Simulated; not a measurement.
# Ba2HN: one candidate structure, part 2 of 2

Where does Ba2HN go from the start given, KAlO2 type (Fd-3m, No. 227)?

DFT PBE, scalar-relativistic, plane waves, PAW. The steps go on from the part before.

## 4. The relaxation (candidate A)


Contents of input.yaml:

```yaml
crystal:
  lattice:
    - [0.0, 5.8574311665, 5.8574311665]
    - [5.8574311665, 0.0, 5.8574311665]
    - [5.8574311665, 5.8574311665, 0.0]
  atoms:
    - { symbol: Ba, position: [0.125, 0.125, 0.125] }
    - { symbol: Ba, position: [0.625, 0.125, 0.125] }
    - { symbol: Ba, position: [0.125, 0.125, 0.625] }
    - { symbol: Ba, position: [0.125, 0.625, 0.125] }
    - { symbol: H, position: [0.5, 0.5, 0.5] }
    - { symbol: H, position: [0.75, 0.75, 0.75] }
    - { symbol: "N", position: [0.25, 0.25, 0.25] }
    - { symbol: "N", position: [0.0, 0.0, 0.0] }
basis:
  ecutwfc: 420
kpoints:
  mp_grid: { grid: [6, 6, 6] }
hamiltonian:
  xc: pbe
scf:
  occupations: { method: gaussian, width: 0.02 }
output:
  forces: true
  stress: true
  eigenvalues: true
relax:
  adjacent_minimum: "off"
  f_tol: 0.01
  max_steps: 80
  cell: { stress_tol: 0.05 }
```

Launch:

```bash
$ dft run input.yaml --threads 1 --pin off --max-ram 2560MiB --backend cpu --events-out ev --progress --plain --runs-dir out
```

Log (excerpt; [...] marks lines left out):

```text
Warning: RAYON_NUM_THREADS=1 ignored (pool sized by the plan → 1); use --threads N
[...]
Pseudopotentials: kind: paw
Pseudopotential: Ba, paw, valence charge 10, recommended cutoff 420 eV (normal), Ba.paw
Pseudopotential: H, paw, valence charge 1, recommended cutoff 420 eV (normal), H.paw
Pseudopotential: N, paw, valence charge 5, recommended cutoff 420 eV (normal), N.paw
Functional definition: PBE
[...]
Crystal: 8 atoms, lattice volume = 401.931 Å³
Basis set: ecut = 420 eV, 7799 PW (Γ), exchange–correlation on 120×120×120 points (8 copies of the dense FFT grid, shifted against one another)
Bands: 34, of which v1, the nominal top of the filled ones, is band 26 counted from 1 (25 counted from 0)
Symmetry: 48 space group operations
Space group: Fd-3m (ITA 227), of the structure as read, at distance tolerance 7.4e-5 Å
k-points: 16 of 216
[...]
--- Band table (eV; the first three rows and the last of 16) ---
[...]
--- Relaxed structure (2 steps of the walk, 2 accepted, 1 SCFs on fresh bases) ---
  F+E_penalty+E_count = -24596.03712543 eV   max|allowed force component| = 3.324e-17 eV/Å   (the final SCF, on the basis selected at the relaxed cell)
  cell:  # Å, volume = 395.9947 Å³
    - [-1.0190744065791179e-34, 5.82845055475017, 5.82845055475017]
    - [5.82845055475017, -3.821529024671693e-35, 5.82845055475017]
    - [5.82845055475017, 5.82845055475017, -6.369215041119487e-35]
  atoms:
    - { symbol: Ba, position: [0.125, 0.125, 0.125] }
    - { symbol: Ba, position: [0.6250000000000001, 0.125, 0.12499999999999994] }
    - { symbol: Ba, position: [0.125, 0.125, 0.6250000000000001] }
    - { symbol: Ba, position: [0.125, 0.6250000000000001, 0.12499999999999994] }
    - { symbol: H, position: [0.5, 0.5, 0.5] }
    - { symbol: H, position: [0.7500000000000001, 0.7500000000000001, 0.7500000000000001] }
    - { symbol: N, position: [0.25, 0.25, 0.25] }
    - { symbol: N, position: [4.191358063033544e-35, -3.831731834948949e-35, 2.204851279328166e-35] }
```

Run time: 57 s. Hardware: 1 thread of Arm Neoverse V2, shared host; peak memory 0.66 GiB.

Relaxation path:

| step | E - E(step 1) (eV/cell) | largest force component (eV/Å) | pressure (GPa) | volume (Å³) |
| --- | --- | --- | --- | --- |
| 1 | 0.0000 | 0.0000 | -0.24 | 401.93 |
| 2 | -0.0060 | 0.0000 | 0.03 | 395.99 |
| 3 | -0.0043 | 0.0000 | 0.02 | 395.99 |

Step 1 is the start. Step 3 repeats the geometry before it on a plane-wave basis chosen anew for that cell, so its energy need not be comparable with the rows above.

Lengths and angles in the start's conventional setting:

|  | before | after | change |
| --- | --- | --- | --- |
| a (Å) | 11.715 | 11.657 | -0.5 % |
| b (Å) | 11.715 | 11.657 | -0.5 % |
| c (Å) | 11.715 | 11.657 | -0.5 % |
| volume (Å³/atom) | 50.24 | 49.50 | -1.5 % |
| shortest distance (Å) | 2.536 | 2.524 | -0.5 % |
| space group (0.01 Å) | Fd-3m | Fd-3m | same |

The run keeps the 48 symmetry operations of the start, so it could not have lowered the symmetry.

## 5. Variant: ecutrho_ratio 12

input.yaml: that of step 4 with these lines changed.

```diff
@@ -2,5 +2,5 @@
   lattice:
-    - [0.0, 5.8574311665, 5.8574311665]
-    - [5.8574311665, 0.0, 5.8574311665]
-    - [5.8574311665, 5.8574311665, 0.0]
+    - [0.0, 5.8284505548, 5.8284505548]
+    - [5.8284505548, 0.0, 5.8284505548]
+    - [5.8284505548, 5.8284505548, 0.0]
   atoms:
@@ -16,2 +16,3 @@
   ecutwfc: 420
+  ecutrho_ratio: 12
 kpoints:
@@ -24,8 +25,3 @@
   forces: true
+  eigenvalues: true
   stress: true
-  eigenvalues: true
-relax:
-  adjacent_minimum: "off"
-  f_tol: 0.01
-  max_steps: 80
-  cell: { stress_tol: 0.05 }
```

Launch:

```bash
$ dft run input.yaml --threads 1 --pin off --max-ram 2560MiB --backend cpu --events-out ev --progress --plain --runs-dir out
```

Log (excerpt; [...] marks lines left out):

```text
Warning: RAYON_NUM_THREADS=1 ignored (pool sized by the plan → 1); use --threads N
[...]
Pseudopotentials: kind: paw
Pseudopotential: Ba, paw, valence charge 10, recommended cutoff 420 eV (normal), Ba.paw
Pseudopotential: H, paw, valence charge 1, recommended cutoff 420 eV (normal), H.paw
Pseudopotential: N, paw, valence charge 5, recommended cutoff 420 eV (normal), N.paw
Functional definition: PBE
[...]
Crystal: 8 atoms, lattice volume = 395.995 Å³
Basis set: ecut = 420 eV, 7799 PW (Γ), exchange–correlation on 192×192×192 points (8 copies of the dense FFT grid, shifted against one another)
Bands: 34, of which v1, the nominal top of the filled ones, is band 26 counted from 1 (25 counted from 0)
Symmetry: 48 space group operations
Space group: Fd-3m (ITA 227), of the structure as read, at distance tolerance 7.3e-5 Å
k-points: 16 of 216
[...]
SCF iter   9: F=-24596.037142 eV  HF=-24596.037142 eV  |F-HF|=9.45e-8  |Δ(HF+E_count)|=   3.29e-6  Δρ=2.00e-6  dr2=2.59e-8  ethr=1.92e-10  ⟨swp⟩=6.6  Hψ=2674  notcnv=0
[...]
SCF converged after 9 iterations
Free energy (F): -24596.037142 eV
[...]
E sigma→0 (E₀):  -24596.037142 eV
Fermi energy:    3.047751 eV
[...]
--- Forces (eV/Å), atoms counted from 1 ---
  atom   1  Ba     0.00000000    -0.00000000    -0.00000000
  atom   2  Ba     0.00000000     0.00000000     0.00000000
  atom   3  Ba     0.00000000     0.00000000     0.00000000
  atom   4  Ba     0.00000000     0.00000000     0.00000000
  atom   5  H      0.00000000     0.00000000     0.00000000
  atom   6  H      0.00000000    -0.00000000     0.00000000
  atom   7  N      0.00000000     0.00000000    -0.00000000
  atom   8  N      0.00000000    -0.00000000    -0.00000000
[...]
--- Stress (GPa, compression-positive) ---
        0.020316      -0.000000       0.000000
       -0.000000       0.020316      -0.000000
       -0.000000      -0.000000       0.020316
  P = ⅓ Tr σ = 0.0203 GPa (0.203 kbar)
--- Band table (eV; the first three rows and the last of 16) ---
[...]
```

It took 22 s on 1 thread of Arm Neoverse V2, shared host; peak memory 1.3 GiB.

| run | ending | energy change | pressure (GPa) | gap (eV) | force (eV/Å) | cycles | time |
| --- | --- | --- | --- | --- | --- | --- | --- |
| step 4 | converged | 0 | 0.0 | 0.41 | 0.00 | - | 57 s |
| variant | converged | 0.0 meV/atom | 0.0 | 0.41 | 0.00 | 9 | 22 s |

Changing the numerical grids hardly moves the energy: 0.0 meV/atom.

## 6. What came out

What follows sums up all 2 parts.

Formation energies count from the elements, computed with the same settings in runs not shown here.

Rows marked E are candidates relaxed earlier by the same steps.

| candidate | start | space group at the end | atoms | volume (Å³/atom) | energy above the lowest (meV/atom) | gap on the mesh (eV) | formation energy (eV/atom) |
| --- | --- | --- | --- | --- | --- | --- | --- |
| E1 | MAX phase (211) type (P6_3/mmc, No. 194) | P6_3/mmc | 8 | 24.47 | 0.0 | 1.06 | -0.493 |
| A | KAlO2 type (Fd-3m, No. 227) | Fd-3m | 8 | 49.50 | 729.1 | 0.41 | +0.236 |

The lowest is E1, in P6_3/mmc; A follows 729 meV/atom higher. Other structures, not tried here, may lie lower. With -0.49 eV/atom the lowest lies under the elements, which doesn't yet make it stable against other compounds of them.

These are semilocal Kohn-Sham gaps, which aren't the measured quantity. Such gaps usually fall short of the measured ones.
